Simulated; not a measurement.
Run this with the program's Python interface and show what comes out.

Input file `ch7nsi2.xyz`:
```text
11

N    -0.28140    1.74950   -0.61950
C    -0.14200    0.57000   -0.24290
Si    0.87150    0.07420    1.21170
Si   -0.83720   -0.86770   -1.14090
H     0.16400    2.46710   -0.05340
H     1.47620    1.29950    1.87240
H     2.06570   -0.79590    0.82560
H     0.14070   -0.63000    2.24230
H    -1.78040   -1.64390   -0.17880
H    -1.73730   -0.46950   -2.28050
H     0.12570   -1.81020   -1.61520
```

Script `bde.py`:
```python
import dft


def total_energy(molecule, charge=0, unpaired=0):
    calc = molecule.calculation().basis(gaussian="cc-pVTZ").functional("b3lyp", dispersion="d3bj")
    if charge:
        calc = calc.charge(charge)
    if unpaired:
        calc = calc.spin("collinear", total=unpaired)
    report = calc.run().report
    if report["published_state_doubts"]:
        print("  doubts:", report["published_state_doubts"])
    return report["free_energy_ev"]

def without(molecule, index):
    rest = dft.Crystal.molecule()
    for i, site in enumerate(molecule.cartesian_sites):
        if i != index:
            rest = rest.atom(site.symbol, site.position_ang)
    return rest

ch7nsi2 = dft.Crystal.molecule_from_extxyz("ch7nsi2.xyz")

whole = total_energy(ch7nsi2, 0)
hydrogen = total_energy(dft.Crystal.molecule().atom("H", (0, 0, 0)), 0, 1)
print(f"E(molecule) = {whole:.5f} eV, E(H) = {hydrogen:.5f} eV")
for index in [4, 10]:
    radical = total_energy(without(ch7nsi2, index), 0, 1)
    print(f"H{index}: homolysis {96.485332 * (radical + hydrogen - whole):.1f} kJ/mol")
    anion = total_energy(without(ch7nsi2, index), -1)
    print(f"H{index}: loss of a proton {96.485332 * (anion - whole):.1f} kJ/mol")
```

```console
$ python bde.py
E(molecule) = -18398.03491 eV, E(H) = -13.66437 eV
H4: homolysis 342.2 kJ/mol
H4: loss of a proton 1599.4 kJ/mol
H10: homolysis 383.5 kJ/mol
H10: loss of a proton 1558.0 kJ/mol
```

What to keep in mind:
- Total energies depend on the basis set; only differences at equal settings carry meaning.
- The geometry is a force-field or estimated start, not a minimum of this method, and the basis set is short of its limit. All parts are taken at fixed geometry, without zero-point energy.
- b3lyp holds the VWN-RPA fit, as in Gaussian; the form of ORCA and Turbomole is b3lyp5.
- Anions want diffuse functions, which this basis lacks.
- Timing: 56 s on 1 thread of Intel(R) Xeon(R) Processor @ 2.70GHz (shared host), peak memory 0.65 GiB.

(Lines on the test bed's own set-up are left out of the output.)
